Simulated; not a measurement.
# 8 CS2 in a periodic box: molecular dynamics, part 2 of 2

Purpose: to see how the packed molecules move, order and perhaps react. The start is relaxed first. Runs: 100 steps of 1 fs under a Langevin thermostat at 1000 K; 200 steps of 1 fs under a Langevin thermostat at 1000 K. The molecules were packed at random to 0.972 g/cm³.

DFT PBE, plane waves, PAW, scalar-relativistic, no spin polarisation. Earlier steps stand in the parts before.

### Step 7. Frames from the trajectory

Extended XYZ, with forces in eV/Å:

```xyz
24
Lattice="10.132 0.000 0.000 0.000 10.132 0.000 0.000 0.000 10.132" Properties=species:S:1:pos:R:3:forces:R:3 pbc="T T T" time_fs=25.0 T=855 dE=0.8929
S     2.484   -0.049    6.895   -2.163    2.225   -2.421
C     1.554    0.829    5.810    1.738   -2.079    1.768
S     0.682    1.506    4.693    0.445   -0.156    0.677
S     5.696    3.096    3.705   -0.972   -1.302    0.874
C     6.230    4.394    3.112    2.015    2.147   -1.639
S     7.034    5.582    2.389   -1.055   -0.866    0.781
S     2.673   11.272    0.834    0.498   -0.106   -0.138
C     3.097   10.122    1.810   -0.972   -0.287    0.748
S     3.168    9.003    2.921    0.485    0.383   -0.620
S     5.439    3.992    7.716   -0.434    0.401    0.498
C     6.598    2.991    7.487    0.415   -0.411   -0.912
S     7.710    2.013    6.977    0.018    0.001    0.413
S     8.796    7.309    9.362   -0.580    0.273   -0.652
C     8.028    7.488    7.995    0.202   -0.409   -0.745
S     7.390    7.528    6.534    0.373    0.142    1.381
S     0.830    3.542    8.820    0.947    0.909   -0.695
C     1.544    4.718    8.008   -1.546   -1.247    0.905
S     1.951    5.957    7.171    0.551    0.341   -0.271
S     0.634    5.016    3.139    1.596    0.116   -1.210
C     1.922    5.182    2.188   -0.117    0.309    0.233
S     3.213    5.450    1.283   -1.467   -0.381    1.002
S     6.838    1.103    0.587   -0.075    0.009   -0.645
C     7.518    0.117    1.576   -0.362    0.672    0.364
S     8.097   -0.662    2.784    0.461   -0.682    0.304
24
Lattice="10.132 0.000 0.000 0.000 10.132 0.000 0.000 0.000 10.132" Properties=species:S:1:pos:R:3:forces:R:3 pbc="T T T" time_fs=50.0 T=856 dE=0.9886
S     2.482    0.019    6.782    2.094   -1.957    2.456
C     1.680    0.776    5.769   -2.377    2.236   -2.577
S     0.788    1.611    4.775    0.309   -0.273    0.183
S     5.571    3.181    3.658    0.410    0.077   -0.354
C     6.402    4.346    3.014   -0.695    0.137    0.602
S     7.069    5.673    2.521    0.224   -0.193   -0.252
S     2.607   11.242    0.855   -0.213    1.259   -1.166
C     3.000   10.162    1.865   -0.130   -0.794    0.703
S     3.248    9.037    2.900    0.370   -0.481    0.455
S     5.520    4.104    7.688    0.028    0.021   -0.855
C     6.510    3.053    7.064    0.836   -1.048    1.641
S     7.584    1.871    7.011   -0.863    0.989   -0.737
S     8.937    7.341    9.402   -0.231    0.288    0.009
C     8.039    7.559    8.143   -0.542   -0.465   -1.573
S     7.221    7.587    6.763    0.736    0.228    1.579
S     0.900    3.570    8.958   -0.854   -1.699    1.234
C     1.219    4.756    8.066    1.333    2.165   -1.683
S     1.757    5.945    7.170   -0.511   -0.487    0.343
S     0.712    4.988    2.832   -1.980   -0.355    1.285
C     1.927    5.342    1.989    0.050   -0.221    0.103
S     3.195    5.590    1.190    1.979    0.608   -1.347
S     6.757    1.057    0.603    0.874   -0.219    1.327
C     7.550    0.389    1.814   -0.079   -1.540   -0.299
S     8.258   -0.631    2.845   -0.769    1.723   -1.073
24
Lattice="10.132 0.000 0.000 0.000 10.132 0.000 0.000 0.000 10.132" Properties=species:S:1:pos:R:3:forces:R:3 pbc="T T T" time_fs=75.0 T=789 dE=0.9350
S     2.555    0.148    6.810    0.426   -0.448    0.362
C     1.668    0.842    5.754   -2.056    2.018   -1.939
S     0.709    1.690    4.738    1.655   -1.561    1.637
S     5.364    3.300    3.643    0.739    0.368   -0.272
C     6.351    4.410    3.111   -0.769    0.163    0.191
S     7.156    5.661    2.598   -0.019   -0.541    0.096
S     2.596   11.348    0.777   -0.436    0.694   -0.840
C     2.787   10.182    1.761    1.139   -1.464    1.865
S     3.223    9.102    2.851   -0.641    0.716   -0.990
S     5.581    4.162    7.715    0.047   -0.029    0.090
C     6.510    2.968    7.343    1.313   -1.871   -0.853
S     7.447    1.726    6.880   -1.363    1.863    0.787
S     9.007    7.439    9.442   -0.250    0.147   -0.702
C     8.092    7.556    8.163    0.217   -0.183    1.142
S     7.048    7.619    7.012   -0.024    0.103   -0.417
S     0.947    3.507    9.008   -0.098    0.934   -0.158
C     1.259    4.835    8.217    0.494   -0.225   -1.193
S     1.676    5.965    7.171   -0.441   -0.709    1.152
S     0.716    4.936    2.649    1.862    1.008   -1.408
C     2.025    5.403    1.803   -1.227   -1.197    1.465
S     3.420    5.641    1.129   -0.578    0.240    0.004
S     6.779    0.966    0.698   -1.333    1.331   -1.483
C     7.451    0.269    1.874   -0.665    0.669   -1.496
S     8.282   -0.558    2.804    2.009   -2.027    2.959
24
Lattice="10.132 0.000 0.000 0.000 10.132 0.000 0.000 0.000 10.132" Properties=species:S:1:pos:R:3:forces:R:3 pbc="T T T" time_fs=100.0 T=763 dE=1.6021
S     2.692    0.172    6.701    0.330    0.301    0.057
C     1.786    0.974    5.714   -1.220   -0.341   -0.599
S     0.681    1.525    4.722    0.905    0.069    0.598
S     5.090    3.325    3.431   -0.072    0.477    0.041
C     6.015    4.550    3.100   -0.278   -1.569    0.333
S     7.145    5.548    2.768    0.429    1.011   -0.248
S     2.639   11.376    0.727   -0.575    2.428   -2.445
C     2.820   10.207    1.650    0.787   -2.215    2.727
S     3.127    9.175    2.791   -0.135   -0.332   -0.261
S     5.721    4.129    7.687   -1.629    2.370    1.381
C     6.475    2.838    7.449    0.272   -0.097   -0.939
S     7.246    1.749    6.713    1.358   -2.298   -0.446
S     9.037    7.457    9.463    1.543   -0.080    1.694
C     8.111    7.607    8.270   -2.093   -0.034   -1.996
S     7.046    7.660    7.105    0.517    0.140    0.291
S     0.967    3.526    8.963    0.407   -0.359   -0.446
C     1.502    4.620    7.979   -0.940    1.781    0.159
S     1.652    6.030    7.247    0.455   -1.372    0.120
S     0.819    4.985    2.498    0.442   -0.960   -0.005
C     2.236    5.016    1.786   -3.059    0.725    1.399
S     3.428    5.657    1.109    2.549    0.373   -1.416
S     6.716    1.028    0.697    1.576   -1.169    1.569
C     7.617    0.224    1.772   -0.668   -0.205    0.217
S     8.354   -0.642    2.923   -0.903    1.354   -1.786
```

Reading of run 1. Against a set 1000 K the second half averages 798 K with a spread of 75 K (in equilibrium 24 atoms would scatter by about 167 K, over a far longer run); 49 meV/atom has gone into potential energy, and a thermostat that acts over some 50 fs has not made it up in 100 fs. Over the second half S atoms stand 0.4 Å (root mean square) from where they began, and the farthest move is 0.8 Å.

### Step 8. Run 2

200 steps of 1 fs under a Langevin thermostat at 1000 K, starting from the last frame of an earlier run, with new velocities.

The input, input.yaml:

```yaml
accuracy: low
crystal:
  lattice:
    - [10.131594, 0.0, 0.0]
    - [0.0, 10.131594, 0.0]
    - [0.0, 0.0, 10.131594]
  atoms:
    - { symbol: S, position: [0.2657117, 0.01701628, 0.66143435] }
    - { symbol: C, position: [0.17626058, 0.09617599, 0.56393655] }
    - { symbol: S, position: [0.06719763, 0.15055151, 0.46602341] }
    - { symbol: S, position: [0.50242003, 0.32819512, 0.3386748] }
    - { symbol: C, position: [0.59372921, 0.44911516, 0.30600411] }
    - { symbol: S, position: [0.7052499, 0.54754522, 0.27317026] }
    - { symbol: S, position: [0.26052133, 1.1227918, 0.07176328] }
    - { symbol: C, position: [0.2783787, 1.00748051, 0.16288405] }
    - { symbol: S, position: [0.30864274, 0.90559838, 0.2754299] }
    - { symbol: S, position: [0.56463979, 0.40752243, 0.75873515] }
    - { symbol: C, position: [0.63908655, 0.28011681, 0.73517169] }
    - { symbol: S, position: [0.71519004, 0.17266918, 0.66257129] }
    - { symbol: S, position: [0.89195678, 0.73605347, 0.93397971] }
    - { symbol: C, position: [0.8006119, 0.7508304, 0.81629412] }
    - { symbol: S, position: [0.69548792, 0.75607965, 0.70122744] }
    - { symbol: S, position: [0.09544256, 0.34804448, 0.88465904] }
    - { symbol: C, position: [0.14825872, 0.45599692, 0.78756327] }
    - { symbol: S, position: [0.1630813, 0.5951622, 0.71529307] }
    - { symbol: S, position: [0.08085304, 0.49205782, 0.24660913] }
    - { symbol: C, position: [0.22067533, 0.495085, 0.17633414] }
    - { symbol: S, position: [0.33829979, 0.55834373, 0.10941812] }
    - { symbol: S, position: [0.66286464, 0.10141599, 0.06874797] }
    - { symbol: C, position: [0.75178157, 0.02208669, 0.17490366] }
    - { symbol: S, position: [0.82459688, -0.06338353, 0.28851724] }
basis:
  ecutwfc: 200.0
kpoints:
  mp_grid: { grid: [1, 1, 1] }
hamiltonian:
  xc: pbe
scf:
  occupations: { method: fermi_dirac, width: 0.02 }
  lower_state_search: "off"
  max_iter: 56
md:
  timestep: 1
  n_steps: 200
  ensemble: nvt_langevin
  temperature: 1000.0
  initial_velocities: maxwell_boltzmann
  seed: 78952
  friction: 0.005
```

Launch:

```sh
$ dft run input.yaml --threads 1 --pin off --max-ram 3072MiB --backend cpu --events-out ev --progress --plain --runs-dir out
```

What it wrote, shortened:

```text
Warning: md: disabling space-group detection — thermal motion breaks the input geometry's symmetry, so no spatial operation reduces the k-mesh or symmetrises the density; time reversal is kept, so that k and −k are solved as one point where they differ and the mesh holds both, and exact [...]
Warning: basis.ecutwfc = 200 eV is below the records' recommended 420 eV, and the density's cutoff is lower with it unless basis.ecutrho_ratio is high enough to keep the records' density cutoff: compare with a run at a higher cutoff
Warning: RAYON_NUM_THREADS=1 ignored (pool sized by the plan → 1); use --threads N
[...]
Pseudopotentials: kind: paw
Pseudopotential: S, paw, valence charge 6, recommended cutoff 420 eV (normal), S.paw
Pseudopotential: C, paw, valence charge 4, recommended cutoff 420 eV (normal), C.paw
Functional definition: PBE
[...]
Crystal: 24 atoms, lattice volume = 1040.000 Å³
Basis set: ecut = 200 eV, 6667 PW (Γ), exchange–correlation on 96×96×96 points (8 copies of the dense FFT grid, shifted against one another)
Bands: 88, of which v1, the nominal top of the filled ones, is band 64 counted from 1 (63 counted from 0)
Symmetry: 1 space group operations
k-points: 1
[...]
SCF iter   1: F=—  HF=-16415.163553 eV  |F-HF|=—  |Δ(HF+E_count)|=         —  Δρ=1.96e-2  dr2=3.51e0  ethr=1.77e-3  ⟨swp⟩=7.0  Hψ=401  notcnv=0
[...]
md step     0: t =     0.00 fs  T =   958.3 K  F+E_penalty+E_count = -16414.45258255 eV  E_kin = 2.972980 eV  (13 SCF iters)
[...]
md step     6: t =     6.00 fs  T =   920.1 K  F+E_penalty+E_count = -16414.27000074 eV  E_kin = 2.854229 eV  (7 SCF iters)
md step     7: t =     7.00 fs  T =   902.4 K  F+E_penalty+E_count = -16414.30302603 eV  E_kin = 2.799431 eV  (8 SCF iters)
```

### Step 9. More of the same log: dynamics from the last frame of the run before

Output, continued, shortened:

```text
md step     8: t =     8.00 fs  T =   937.5 K  F+E_penalty+E_count = -16414.34439310 eV  E_kin = 2.908230 eV  (7 SCF iters)
[...]
md step    23: t =    23.00 fs  T =  1080.1 K  F+E_penalty+E_count = -16414.59809957 eV  E_kin = 3.350597 eV  (7 SCF iters)
[...]
md step    38: t =    38.00 fs  T =  1095.7 K  F+E_penalty+E_count = -16414.85625960 eV  E_kin = 3.399207 eV  (8 SCF iters)
[...]
md step    53: t =    53.00 fs  T =   814.5 K  F+E_penalty+E_count = -16414.67266123 eV  E_kin = 2.526702 eV  (7 SCF iters)
[...]
md step    66: t =    66.00 fs  T =   795.4 K  F+E_penalty+E_count = -16414.49665377 eV  E_kin = 2.467571 eV  (7 SCF iters)
[...]
md step   200: t =   200.00 fs  T =   928.9 K  F+E_penalty+E_count = -16414.22925783 eV  E_kin = 2.881538 eV  (11 SCF iters)
NSCF: frozen V_eff on 1 k-points
[...]
SCF converged after 11 iterations
Free energy (F): -16414.229258 eV
[...]
E sigma→0 (E₀):  -16414.229258 eV
Fermi energy:    -0.935602 eV
[...]
--- Forces (eV/Å), atoms counted from 1 ---
  atom   1  S      0.59228151    -0.59305240     0.57610845
  atom   2  C      0.91319752    -0.57938276     1.15025851
  atom   3  S     -1.41262861     1.17349451    -1.87604531
  atom   4  S     -0.00341103    -0.48410891    -0.64982410
  atom   5  C      0.42184984     2.02306375     1.85100027
  atom   6  S     -0.47230689    -1.31861254    -1.45878060
  atom   7  S      0.49096004     0.62836020     2.85387968
  atom   8  C     -0.65119312    -1.84262765    -1.49053805
[...]
--- Band table (eV) ---
[...]
--- MD trajectory: 200 steps, t = 0.0 → 200.0 fs ---
  final state: T = 928.9 K   F+E_penalty+E_count = -16414.22925783 eV   E_kin = 2.881538 eV
```

Run time: 8.5 min. Hardware: 1 thread of Arm Neoverse V1, shared host; peak memory 0.4 GiB.

### Step 10. Frames and traces

The trajectory, every 11 steps (energies from step 0); msd is the mean square displacement from the start, the centre of mass held:

```tsv
time (fs)	T (K)	potential energy change (meV/atom)	msd S (Å²)	msd C (Å²)
0.0	958	0.0	0.000	0.000
11.0	961	-2.4	0.008	0.020
22.0	1071	-4.3	0.031	0.052
33.0	1014	-3.3	0.063	0.098
44.0	985	-15.2	0.099	0.144
55.0	788	-5.4	0.141	0.177
66.0	795	-1.8	0.194	0.194
77.0	816	-26.0	0.253	0.212
88.0	813	-30.2	0.316	0.212
99.0	761	-25.0	0.378	0.223
110.0	713	-10.4	0.450	0.263
121.0	633	-6.4	0.525	0.307
132.0	891	-29.9	0.580	0.406
143.0	806	-14.1	0.626	0.518
154.0	677	-4.5	0.668	0.621
165.0	774	-6.4	0.725	0.615
176.0	988	-16.7	0.790	0.600
187.0	993	-4.1	0.886	0.538
198.0	917	12.6	0.973	0.563
200.0	929	9.3	0.987	0.574
```

time (fs), T (K) and a bar:
```
      0.0        958 #####################
      9.0        949 #####################
     17.0        982 #######################
     26.0       1047 ############################
     35.0       1073 ##############################
     43.0        993 ########################
     52.0        837 #############
     61.0        753 #######
     70.0        839 #############
     78.0        808 ###########
     87.0        832 ############
     96.0        747 ######
    104.0        740 ######
    113.0        684 ##
    122.0        659 
    130.0        904 ##################
    139.0        839 #############
    148.0        713 ####
    157.0        704 ###
    165.0        774 ########
    174.0        959 #####################
    183.0       1078 ##############################
    191.0        943 ####################
    200.0        929 ###################
```

Pair distribution over the second half of the run:

```tsv
r (Å)	g S–S	g S–C	g C–C
0.68	0.00	0.00	0.00
0.84	0.00	0.00	0.00
1.00	0.00	0.00	0.00
1.16	0.00	0.00	0.00
1.32	0.00	0.00	0.00
1.48	0.00	9.23	0.00
1.64	0.00	16.43	0.00
1.80	0.00	0.10	0.00
1.96	0.00	0.00	0.00
2.12	0.00	0.00	0.00
2.28	0.00	0.00	0.00
2.44	0.00	0.00	0.00
2.60	0.00	0.00	0.00
2.76	0.00	0.00	0.00
2.92	0.03	0.00	0.00
3.08	2.13	0.00	0.00
3.24	1.65	0.00	0.18
3.40	0.23	0.17	0.40
3.56	0.35	0.81	0.33
3.72	0.83	0.91	0.79
3.88	1.14	0.59	0.63
4.04	1.58	0.95	0.82
4.20	1.79	0.95	0.43
4.36	1.90	0.84	0.77
4.52	1.38	1.00	1.01
4.68	1.00	1.29	1.40
4.84	0.91	1.27	1.94
5.00	1.00	1.17	1.53
```

First peaks of g(r) (not always the tallest), and, where a minimum follows, the mean number of second-named atoms round a first-named one up to the next minimum:

```tsv
pair	peak (Å)	height	minimum (Å)	neighbours
S–S	3.16	2.7	3.40	1.1
S–C	1.56	21.2	1.88	1.0
```

### Step 11. Snapshots as a file

Positions (Å) and forces (eV/Å):

```xyz
24
Lattice="10.132 0.000 0.000 0.000 10.132 0.000 0.000 0.000 10.132" Properties=species:S:1:pos:R:3:forces:R:3 pbc="T T T" time_fs=50.0 T=914 dE=-0.4238
S     2.562    0.261    6.975    1.283   -1.156    1.998
C     1.727    0.851    5.843   -1.033    1.171   -1.998
S     0.991    1.522    4.619   -0.303    0.056    0.044
S     5.050    3.186    3.621   -0.609   -0.902    0.260
C     6.110    4.322    3.565   -0.149    0.242   -0.405
S     7.066    5.534    3.336    0.727    0.654    0.121
S     3.038   11.084    0.504   -0.087    1.360   -1.375
C     2.969   10.146    1.722    0.250   -1.220    0.985
S     3.019    9.086    2.880   -0.090   -0.196    0.370
S     6.008    4.196    7.935   -0.736    1.783    0.390
C     6.669    3.154    7.001    0.457   -1.987    0.586
S     7.261    1.747    6.582    0.306    0.094   -0.892
S     8.716    7.538    9.274    1.861    0.149    2.462
C     7.797    7.745    8.082   -1.472   -0.636   -1.965
S     6.855    7.568    6.835   -0.396    0.557   -0.494
S     0.959    3.506    8.768   -0.808   -1.238    0.919
C     1.185    4.836    8.016    1.290    1.035   -1.120
S     1.783    6.032    7.162   -0.495    0.196    0.115
S     0.547    4.898    2.254    0.196    0.717   -0.169
C     1.931    5.463    1.701   -0.195   -1.280    0.339
S     3.421    5.602    1.204    0.002    0.580   -0.165
S     7.223    1.175    0.490   -0.644   -0.130   -0.481
C     7.528    0.206    1.688    1.784    0.102    1.578
S     8.275   -0.430    2.981   -1.139    0.050   -1.102
24
Lattice="10.132 0.000 0.000 0.000 10.132 0.000 0.000 0.000 10.132" Properties=species:S:1:pos:R:3:forces:R:3 pbc="T T T" time_fs=100.0 T=720 dE=-0.5668
S     2.629    0.432    7.188    1.407   -1.126    2.164
C     1.845    0.977    6.001   -0.512    0.459   -1.035
S     1.113    1.537    4.763   -0.944    0.653   -1.261
S     5.106    3.061    3.623   -1.308   -1.818   -0.392
C     6.072    4.248    3.636    0.795    1.469    0.570
S     6.958    5.522    3.891    0.476    0.324   -0.282
S     3.144   10.685    0.333    0.226    0.909   -1.141
C     3.219    9.968    1.701   -0.429   -1.059    1.236
S     3.106    9.120    3.031    0.296    0.123    0.011
S     6.311    4.289    7.981    0.271   -1.542   -0.159
C     6.832    2.926    7.285    0.535    0.735   -1.492
S     7.471    1.887    6.202   -0.788    0.710    1.696
S     8.617    7.798    9.142    0.562   -0.452    0.886
C     7.664    7.590    7.928   -0.556    1.066   -1.077
S     6.750    7.791    6.642   -0.007   -0.504    0.240
S     0.928    3.498    8.507    0.150    0.047    0.059
C     1.488    4.848    7.912   -0.281    0.342   -0.258
S     1.915    6.235    7.270    0.108   -0.333    0.174
S     0.377    5.229    1.996    0.121   -0.394    0.010
C     1.898    5.353    1.585    0.279    0.944   -0.097
S     3.373    5.791    1.175   -0.406   -0.554    0.117
S     7.535    1.322    0.316   -0.137    1.555   -1.924
C     7.982    0.699    1.640   -0.398   -2.332    2.092
S     8.051   -0.318    2.879    0.539    0.778   -0.136
24
Lattice="10.132 0.000 0.000 0.000 10.132 0.000 0.000 0.000 10.132" Properties=species:S:1:pos:R:3:forces:R:3 pbc="T T T" time_fs=150.0 T=690 dE=-0.1102
S     2.795    0.490    7.392    0.822   -0.462    0.833
C     2.015    1.149    6.226   -0.737    0.119   -0.796
S     1.127    1.702    5.056   -0.064    0.292   -0.336
S     5.160    2.846    3.495   -0.804   -0.574    0.227
C     5.874    4.134    4.014    1.469    1.015   -0.868
S     6.886    5.371    4.143   -0.768   -0.346    0.366
S     3.301   10.383    0.410   -0.038   -1.040    0.634
C     3.325    9.551    1.783    0.284    1.393    1.169
S     3.425    9.238    3.368   -0.186   -0.363   -1.575
S     6.237    4.293    8.010    0.749   -0.521   -0.981
C     7.056    3.351    7.000    0.593   -2.031   -0.391
S     7.815    2.145    6.127   -1.307    2.407    1.607
S     8.531    7.929    9.116   -0.171    0.555   -0.539
C     7.611    8.166    7.837   -0.732   -1.323   -0.383
S     6.587    7.954    6.603    0.920    0.751    0.928
S     0.985    3.643    8.473    0.109    0.147   -0.525
C     1.504    4.933    7.708    0.059    0.843    0.780
S     2.002    6.392    7.275   -0.196   -0.918   -0.230
S     0.328    5.375    1.918    1.341    0.644   -0.818
C     1.807    5.758    1.371   -0.250   -0.791    0.979
S     3.373    5.923    1.083   -1.089    0.120   -0.123
S     7.926    1.476    0.179   -0.244    1.770   -3.017
C     7.879    0.520    1.347    0.677   -1.714    4.463
S     8.057   -0.147    2.818   -0.436    0.026   -1.404
24
Lattice="10.132 0.000 0.000 0.000 10.132 0.000 0.000 0.000 10.132" Properties=species:S:1:pos:R:3:forces:R:3 pbc="T T T" time_fs=200.0 T=929 dE=0.2233
S     2.953    0.403    7.412    0.592   -0.593    0.576
C     2.032    1.092    6.362    0.913   -0.579    1.150
S     1.147    1.862    5.390   -1.413    1.173   -1.876
S     5.054    2.819    3.559   -0.003   -0.484   -0.650
C     6.085    3.991    3.709    0.422    2.023    1.851
S     6.857    5.273    4.370   -0.472   -1.319   -1.459
S     3.567    9.932    0.589    0.491    0.628    2.854
C     3.744    9.935    2.241   -0.651   -1.843   -1.490
S     3.738    9.374    3.760    0.198    1.100   -1.343
S     6.054    4.339    7.847    1.234   -1.693   -0.496
C     7.075    3.253    7.178   -0.507    1.433   -0.234
S     8.126    2.462    6.261   -0.837    0.093    1.023
S     8.649    8.377    8.926    0.867   -0.338    0.755
C     7.553    8.092    7.861   -0.467    0.702   -0.391
S     6.409    8.134    6.784   -0.370   -0.402   -0.412
S     0.854    3.921    8.565    1.159    2.180   -0.402
C     1.608    5.247    7.958   -0.341   -0.881   -1.529
S     2.273    6.331    6.912   -0.832   -1.278    1.905
S     0.311    5.330    2.075    2.422    0.316   -0.357
C     1.870    5.630    1.648   -0.732    0.354   -0.619
S     3.303    6.052    0.999   -1.679   -0.651    1.078
S     8.233    1.506    0.166    0.061    1.325   -1.863
C     8.191    0.845    1.541   -0.164   -2.909    3.813
S     8.132   -0.101    2.898    0.109    1.641   -1.883
```

Reading of run 2. Against a set 1000 K the second half averages 815 K with a spread of 127 K (in equilibrium 24 atoms would scatter by about 167 K, over a far longer run). The cutoff lies far under the datasets' advice, so the forces are not those of the functional. Over the second half S atoms stand 0.8 Å (root mean square) from where they began, and the farthest move is 1.8 Å.

### Step 12. Outcome

This closing draws on all 2 parts.

| quantity | value |
| --- | --- |
| relaxation of the start | 8 moves, 0.877 eV lower |
| run 1: length | 100 steps of 1 fs |
| run 1: temperature, first and last step | 958 and 763 K |
| run 1: temperature, second half | mean 798 K, from 593 to 937 K |
| run 1: potential energy, second half | +49 meV/atom from this run's first step |
| run 1: mean square displacement, second half | S 0.163, C 0.097 Å² |
| run 2: length | 200 steps of 1 fs |
| run 2: temperature, first and last step | 958 and 929 K |
| run 2: temperature, second half | mean 815 K, from 602 to 1078 K |
| run 2: potential energy, second half | -10 meV/atom from this run's first step |
| run 2: mean square displacement, second half | S 0.668, C 0.477 Å² |

Mean temperatures of the second halves: 798 K, 815 K. In the last run: over the second half S atoms stand 0.8 Å (root mean square) from where they began, and the farthest move is 1.8 Å. A run of 200 fs with 24 atoms shows the motion but fixes no equilibrium value. The settings are cheap ones for dynamics (low accuracy level or one k-point).
